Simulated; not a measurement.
# KFeO2: a trial structure relaxed, part 3 of 3

Aim: relax a trial structure of KFeO2 and see where it ends.

DFT PBE, scalar-relativistic, plane waves, PAW. Earlier steps stand in the parts before.

**5. Changed: n_extra_bands 4**

input.yaml reads:

```yaml
crystal:
  lattice:
    - [3.6528372517, 0.0, 0.0]
    - [-1.8264186259, 3.1634498559, 0.0]
    - [0.0, 0.0, 5.8469139494]
  atoms:
    - { symbol: K, position: [0.0, 0.0, 0.5] }
    - { symbol: Fe, position: [0.0, 0.0, 0.0], spin: 3.0 }
    - { symbol: O, position: [0.3333333333, 0.6666666667, 0.0] }
    - { symbol: O, position: [0.6666666667, 0.3333333333, 0.0] }
basis:
  ecutwfc: 420
kpoints:
  mp_grid: { grid: [12, 12, 8] }
hamiltonian:
  xc: pbe
scf:
  occupations: { method: gaussian, width: 0.1 }
  n_extra_bands: 4
output:
  forces: true
  eigenvalues: true
  stress: true
magnetization:
  spin_polarized: true
```

On the command line:

```console
dft run input.yaml --threads 1 --pin off --max-ram 2560MiB --backend cpu --events-out ev --progress --plain --runs-dir out
```

Standard output:

```text
Warning: the band count 23 (scf.n_extra_bands) hosts the net moment |M| = 3.0000 μB (N_el = 37) but caps the reachable moment at 2·n_bands − N_el = 9.0000 μB, below the 24 bands that the automatic rule leaves for it — a moment growing past the seed, or the majority channel's smearing tail, pins there with fewer empty majority states than that count leaves; raise or omit scf.n_extra_bands unless the cap is intended
Warning: RAYON_NUM_THREADS=1 ignored (pool sized by the plan → 1); use --threads N
scf.n_extra_bands = 4 over 19 filled bands (N_el = 37.0): the run solves 23 bands
Engine: dft, x86_64-unknown-linux-gnu
Pseudopotentials: kind: paw
Pseudopotential: K, paw, valence charge 9, recommended cutoff 420 eV (normal), K.paw
Pseudopotential: Fe, paw, valence charge 16, recommended cutoff 420 eV (normal), Fe.paw
Pseudopotential: O, paw, valence charge 6, recommended cutoff 420 eV (normal), O.paw
Functional definition: PBE
  parameter kappa = 0.804
  parameter beta = 0.06672455060314922
  exchange = pbe_x(kappa = kappa, mu = beta*pi^2/3)
  correlation = pbe_c(beta = beta)
Crystal: 4 atoms, lattice volume = 67.564 Å³
Basis set: ecut = 420 eV, 1315 PW (Γ), exchange–correlation on 50×50×80 points (8 copies of the dense FFT grid, shifted against one another)
Bands: 23, of which v1, the nominal top of the filled ones, is band 19 counted from 1 (18 counted from 0)
Symmetry: 24 space group operations
Space group: P6/mmm (ITA 191), of the structure as read, at distance tolerance 4.1e-5 Å
Magnetic group: BNS 191.233 (UNI 1463), of the structure as read, at distance tolerance 4.1e-5 Å
k-points: 95 of 1152
Non-local potential: K, projectors of the file, l = 0: 3, l = 1: 2, l = 2: 2
Non-local potential: Fe, projectors of the file, l = 0: 3, l = 1: 2, l = 2: 3, l = 3: 1
Non-local potential: O, projectors of the file, l = 0: 2, l = 1: 2, l = 2: 1
PAW form: soft (Blöchl's): semilocal exchange-correlation on the pseudo side does not see the compensation charge
PAW one-centre angular grid: K, 110 points (default); XC on 64 Gauss nodes
PAW one-centre angular grid: Fe, 590 points (default); XC on 64 Gauss nodes
PAW one-centre angular grid: O, 110 points (default); XC on 64 Gauss nodes
Initial density: superposition of atomic densities (chi_scale 0.1, normalization cell, long waves kept (reshape's long-wave potential 0.23 eV rms))
Starting moments: Σ|m| = 3 μB on 1 of 4 sites
Initial wavefunctions: pseudopotential atomic-orbital guess
Functional: x = pbe(κ = 0.804, μ = 0.2195149727645171), c = pbe(β = 0.06672455060314922)
SCF iter   1: F=—  HF=-7151.962915 eV  |F-HF|=—  |Δ(HF+E_count)|=         —  Δρ=1.21e-1 (↑1.06e-1 ↓1.21e-1)  dr2=5.21e1  dr2_m=4.93e-1  M=2.120 μB ∫|m|=2.487 μB  β_m=0.30  ethr=3.10e-3  ⟨swp⟩=5.8  Hψ=19057  notcnv=0
Mixer restart at iter 1: flushing history
preconditioner: auto → Kerker (q_TF=auto, 2.468 Å⁻¹)  [metal: Δε(μ)=0.003 eV  Ē_g=9.512 eV  σ=0.100 eV  W_gap=0.02  n_scr=22 (ndim 8)  ℏωp=23.5 eV  f_vac=0.028  D(μ)=3.86/eV (n_scr^D=34)]
spin=Collinear: Kerker preconditioning applied to the charge; magnetization (m = ρ↑ − ρ↓) channel mixes plain (no charge-response kernel on spin).
SCF iter   2: F=—  HF=-7149.559573 eV  |F-HF|=—  |Δ(HF+E_count)|=    2.40e0  Δρ=3.56e-2 (↑2.70e-2 ↓3.56e-2)  dr2=2.14e0  dr2_m=1.44e-1  M=2.608 μB ∫|m|=3.053 μB  β_m=0.29  ethr=3.10e-3  ⟨swp⟩=3.2  Hψ=11463  notcnv=0  defer=25
SCF iter   3: F=—  HF=-7149.276864 eV  |F-HF|=—  |Δ(HF+E_count)|=   2.83e-1  Δρ=2.24e-2 (↑1.88e-2 ↓2.24e-2)  dr2=1.11e0  dr2_m=8.91e-2  M=2.631 μB ∫|m|=3.066 μB  β_m=0.48  ethr=3.10e-3  ⟨swp⟩=2.2  Hψ=7231  notcnv=0  defer=62
SCF iter   4: F=—  HF=-7149.140879 eV  |F-HF|=—  |Δ(HF+E_count)|=   1.36e-1  Δρ=1.03e-2 (↑5.85e-3 ↓1.03e-2)  dr2=3.36e-1  dr2_m=1.51e-2  M=2.753 μB ∫|m|=3.180 μB  β_m=0.51  ethr=3.00e-3  ⟨swp⟩=2.9  Hψ=8165  notcnv=0  defer=59
SCF iter   5: F=—  HF=-7149.081677 eV  |F-HF|=—  |Δ(HF+E_count)|=   5.92e-2  Δρ=8.48e-3 (↑8.48e-3 ↓5.98e-3)  dr2=4.20e-2  dr2_m=2.23e-2  M=2.897 μB ∫|m|=3.283 μB  β_m=0.75  ethr=9.07e-4  ⟨swp⟩=2.5  Hψ=6813  notcnv=0  defer=63
SCF iter   6: F=—  HF=-7149.094753 eV  |F-HF|=—  |Δ(HF+E_count)|=   1.31e-2  Δρ=4.82e-3 (↑4.13e-3 ↓4.82e-3)  dr2=5.10e-2  dr2_m=7.09e-3  M=3.009 μB ∫|m|=3.342 μB  β_m=0.68  ethr=1.14e-4  ⟨swp⟩=2.5  Hψ=8387  notcnv=0  defer=63
SCF iter   7: F=—  HF=-7149.087269 eV  |F-HF|=—  |Δ(HF+E_count)|=   7.48e-3  Δρ=1.56e-3 (↑1.13e-3 ↓1.56e-3)  dr2=7.61e-3  dr2_m=4.63e-4  M=2.970 μB ∫|m|=3.314 μB  β_m=0.84  ethr=1.14e-4  ⟨swp⟩=1.7  Hψ=5026  notcnv=0  defer=63
SCF iter   8: F=—  HF=-7149.086852 eV  |F-HF|=—  |Δ(HF+E_count)|=   4.16e-4  Δρ=4.74e-4 (↑3.82e-4 ↓4.74e-4)  dr2=9.90e-4  dr2_m=3.75e-5  M=2.953 μB ∫|m|=3.299 μB  β_m=0.92  ethr=2.06e-5  ⟨swp⟩=1.8  Hψ=4864  notcnv=0  defer=63
SCF iter   9: F=—  HF=-7149.086938 eV  |F-HF|=—  |Δ(HF+E_count)|=   8.59e-5  Δρ=4.73e-4 (↑3.40e-4 ↓4.73e-4)  dr2=6.27e-4  dr2_m=5.52e-6  M=2.952 μB ∫|m|=3.299 μB  β_m=0.96  ethr=2.68e-6  ⟨swp⟩=2.0  Hψ=5044  notcnv=0  defer=63
SCF iter  10: F=—  HF=-7149.086886 eV  |F-HF|=—  |Δ(HF+E_count)|=   5.19e-5  Δρ=1.40e-4 (↑1.40e-4 ↓7.06e-5)  dr2=2.29e-5  dr2_m=5.28e-6  M=2.948 μB ∫|m|=3.297 μB  β_m=0.98  ethr=1.69e-6  ⟨swp⟩=2.0  Hψ=5854  notcnv=0  defer=63
SCF iter  11: F=—  HF=-7149.086932 eV  |F-HF|=—  |Δ(HF+E_count)|=   4.61e-5  Δρ=9.72e-5 (↑9.72e-5 ↓2.50e-5)  dr2=1.04e-5  dr2_m=1.73e-6  M=2.948 μB ∫|m|=3.297 μB  β_m=0.99  ethr=6.18e-8  ⟨swp⟩=1.7  Hψ=5387  notcnv=0  defer=63
SCF iter  12: F=—  HF=-7149.086932 eV  |F-HF|=—  |Δ(HF+E_count)|=   4.10e-7  Δρ=6.24e-5 (↑6.24e-5 ↓2.68e-5)  dr2=4.49e-6  dr2_m=3.64e-7  M=2.947 μB ∫|m|=3.296 μB  β_m=0.80  ethr=2.80e-8  ⟨swp⟩=2.4  Hψ=6732  notcnv=0  defer=63
SCF iter  13: F=—  HF=-7149.086932 eV  |F-HF|=—  |Δ(HF+E_count)|=   4.00e-7  Δρ=1.47e-5 (↑1.47e-5 ↓1.43e-5)  dr2=4.85e-7  dr2_m=7.52e-9  M=2.947 μB ∫|m|=3.297 μB  β_m=0.90  ethr=1.21e-8  ⟨swp⟩=2.0  Hψ=4925  notcnv=0  defer=63
SCF iter  14: F=—  HF=-7149.086932 eV  |F-HF|=—  |Δ(HF+E_count)|=   3.96e-8  Δρ=4.38e-6 (↑3.98e-6 ↓4.38e-6)  dr2=3.97e-8  dr2_m=4.06e-10  M=2.947 μB ∫|m|=3.297 μB  β_m=0.85  ethr=1.31e-9  ⟨swp⟩=2.0  Hψ=5240  notcnv=0  defer=63
iter 15 met the thresholds in force, and the SCF goes on: an eigenvalue changes by 0.95 meV, over its tolerance of 0.50 meV (output.eigenvalues, Limitations)
SCF iter  15: F=-7149.086932 eV  HF=-7149.086932 eV  |F-HF|=2.39e-8  |Δ(HF+E_count)|=   2.78e-9  Δρ=4.38e-6 (↑2.07e-6 ↓4.38e-6)  dr2=2.66e-8  dr2_m=9.58e-10  M=2.947 μB ∫|m|=3.297 μB  β_m=0.76  ethr=1.07e-10  ⟨swp⟩=3.7  Hψ=16285  notcnv=0
SCF iter  16: F=-7149.086932 eV  HF=-7149.086932 eV  |F-HF|=1.27e-9  |Δ(HF+E_count)|=   1.33e-9  Δρ=1.25e-6 (↑4.23e-7 ↓1.25e-6)  dr2=1.80e-9  dr2_m=1.18e-10  M=2.947 μB ∫|m|=3.297 μB  ethr=7.19e-11  ⟨swp⟩=1.9  Hψ=11230  notcnv=0
SCF 1 converged in 16 iterations: F = -7149.086932 eV  dr2 = 1.80e-9
the search or the solves at the SCF's close seem to have found levels that the self-consistency loop had missed (the run counts 3). By its estimate they hold under 1e-12 electrons; where the run keeps them, the occupations were computed again with them
SCF converged after 16 iterations
an eigenvalue changed by more than its tolerance at an iteration that met the thresholds in force, so the SCF went on 1 time: the last check found none over its tolerance
Magnetization: 2.9475 μB (19.9737 up, 17.0263 down)
Absolute magnetization: 3.3126 μB (∫|ρ↑−ρ↓|, with the PAW one-centre terms)
Spin contamination: 0.1727 ħ² per cell (⟨S²⟩ above its minimum at these occupations)
Per-site moments (μB) at R_I (Å): [(0.00040774275351293575, 1.2059260020637501), (2.7489584479684956, 0.8699487103673206), (-0.03456708444791737, 0.8699487103673206), (-0.03456708444791715, 0.8699487103673206)]
Free energy (F): -7149.086932 eV
Harris-Foulkes:  -7149.086932 eV  (|F-HF|=1.27e-9)
Internal energy: -7149.078266 eV  (E = F + TS)
E sigma→0 (E₀):  -7149.082599 eV
Entropy (-TS):   -0.008666 eV (-2.166 meV/atom)
Fermi energy:    7.885999 eV
--- Per-component energies (eV) ---
  E_band       = -499.927319
  E_kinetic    = 941.534799
  E_local      = -5388.756598  (includes V_loc(G=0)·N_el)
  E_nonlocal   = 333.868963
  E_hartree    = 2256.041603
  E_xc         = -396.808875
  E_vxc        = -499.837767  (∫ρ·V_xc dr)
  E_paw        = -2463.903521  (= ΣΔE_a)
  E_vpaw       = -398.822933  (= ΣTr[D̂ρ^β])
  E_aug_tail   = 0.005208  (compensation charges beyond the density's cutoff)
  E_ewald      = -2431.059845
  E_smearing   = -0.008666  (= −TS)
  E_closure    = -0.000000  (closes the sum)
  Σ components = -7149.086932   (vs F -7149.086932, Δ=0.00e0)
--- Forces (eV/Å), atoms counted from 1 ---
  atom   1  K      0.00000000     0.00000000     0.00000000
  atom   2  Fe     0.00000000     0.00000000     0.00000000
  atom   3  O     -0.00000000    -0.00000000     0.00000000
  atom   4  O     -0.00000000     0.00000000     0.00000000
  max |Σ_I F_I| component: 9.25e-17 eV/Å
--- Stress (GPa, compression-positive) ---
        0.010667      -0.000000       0.000000
        0.000000       0.010667       0.000000
        0.000000       0.000000      -0.020351
  P = ⅓ Tr σ = 0.0003 GPa (0.003 kbar)
--- Band table (eV; the first three rows and the last of 190) ---
  k-point 0 ↑: bands = ["-81.6888", "-47.8204", "-47.8204", "-47.5046", "-24.7775", "-12.0673", "-8.2084", "-8.0743", "-8.0743", "-7.8513", "1.0212", "1.0212", "2.8414", "4.5038", "4.5038", "4.7793", "6.3628", "6.3628", "6.5568", "7.0455", "7.6507", "7.6507", "10.8257"]
  k-point 1 ↑: bands = ["-81.6888", "-47.8204", "-47.8204", "-47.5046", "-24.7774", "-12.0691", "-8.2062", "-8.0744", "-8.0744", "-7.8513", "1.0214", "1.0214", "2.7754", "4.5067", "4.5067", "4.8673", "6.3605", "6.3605", "6.5560", "7.1249", "7.6509", "7.6509", "10.7964"]
  k-point 2 ↑: bands = ["-81.6888", "-47.8204", "-47.8204", "-47.5046", "-24.7771", "-12.0735", "-8.2008", "-8.0745", "-8.0745", "-7.8513", "1.0220", "1.0220", "2.6352", "4.5135", "4.5135", "5.0576", "6.3541", "6.3541", "6.5536", "7.3414", "7.6514", "7.6514", "10.7032"]
  k-point 94 ↓: bands = ["-78.2967", "-44.4825", "-44.4825", "-44.2475", "-24.7043", "-10.2409", "-10.2409", "-8.4204", "-8.4204", "-8.1325", "0.6309", "4.3890", "4.3890", "4.4242", "4.4242", "7.0921", "8.1994", "8.5754", "8.5754", "8.7916", "8.7916", "10.7277", "11.0667"]
```

It took 38 s on 1 thread of Intel Xeon Platinum 8259CL at 2.50GHz (Skylake/Cascade Lake), shared host; peak memory 0.57 GiB.

| run | ending | energy change | pressure (GPa) | gap (eV) | abs. moment (μB) | force (eV/Å) | cycles | time |
| --- | --- | --- | --- | --- | --- | --- | --- | --- |
| step 4 | converged | 0 | 0.0 | 0.00 | 3.31 | 0.00 | - | 2 min |
| variant | converged | 0.0 meV/atom | 0.0 | 0.00 | 3.31 | 0.00 | 16 | 38 s |

Same state: the changed band count leaves the energy within 0.5 meV/atom.

**6. What came out**

What follows sums up all 3 parts. Changes of volume or cell count from the first structure of part 1.

| quantity | value |
| --- | --- |
| symmetry at the end (tolerance 0.05 Å) | space group P6/mmm (No. 191) |
| conventional cell | a = 3.653 Å, b = 3.653 Å, c = 5.847 Å, α = 90.00°, β = 90.00°, γ = 120.00° |
| volume | 16.89 Å³/atom |
| energy over the elements (uncorrected; H, N, O, F and Cl as molecules) | -0.22 eV/atom |
| gap on the mesh | none (metal) |
| total moment | 2.95 μB/cell |

What this shows: The space group P6/mmm (No. 191) is kept, and the volume per atom shrinks by 14.2 % from the first guess. A negative formation energy is needed for stability but isn't enough; other structures and compounds were not set against it here. No finished test with a distortion of lower symmetry is shown, so the end may be a saddle point. With one magnetic atom in the cell only ferromagnetic order fits, and no U was applied, so an antiferromagnetic state was not tested. Without a U such compounds often come out metallic though many are antiferromagnetic insulators. Other magnetic orders were not searched.
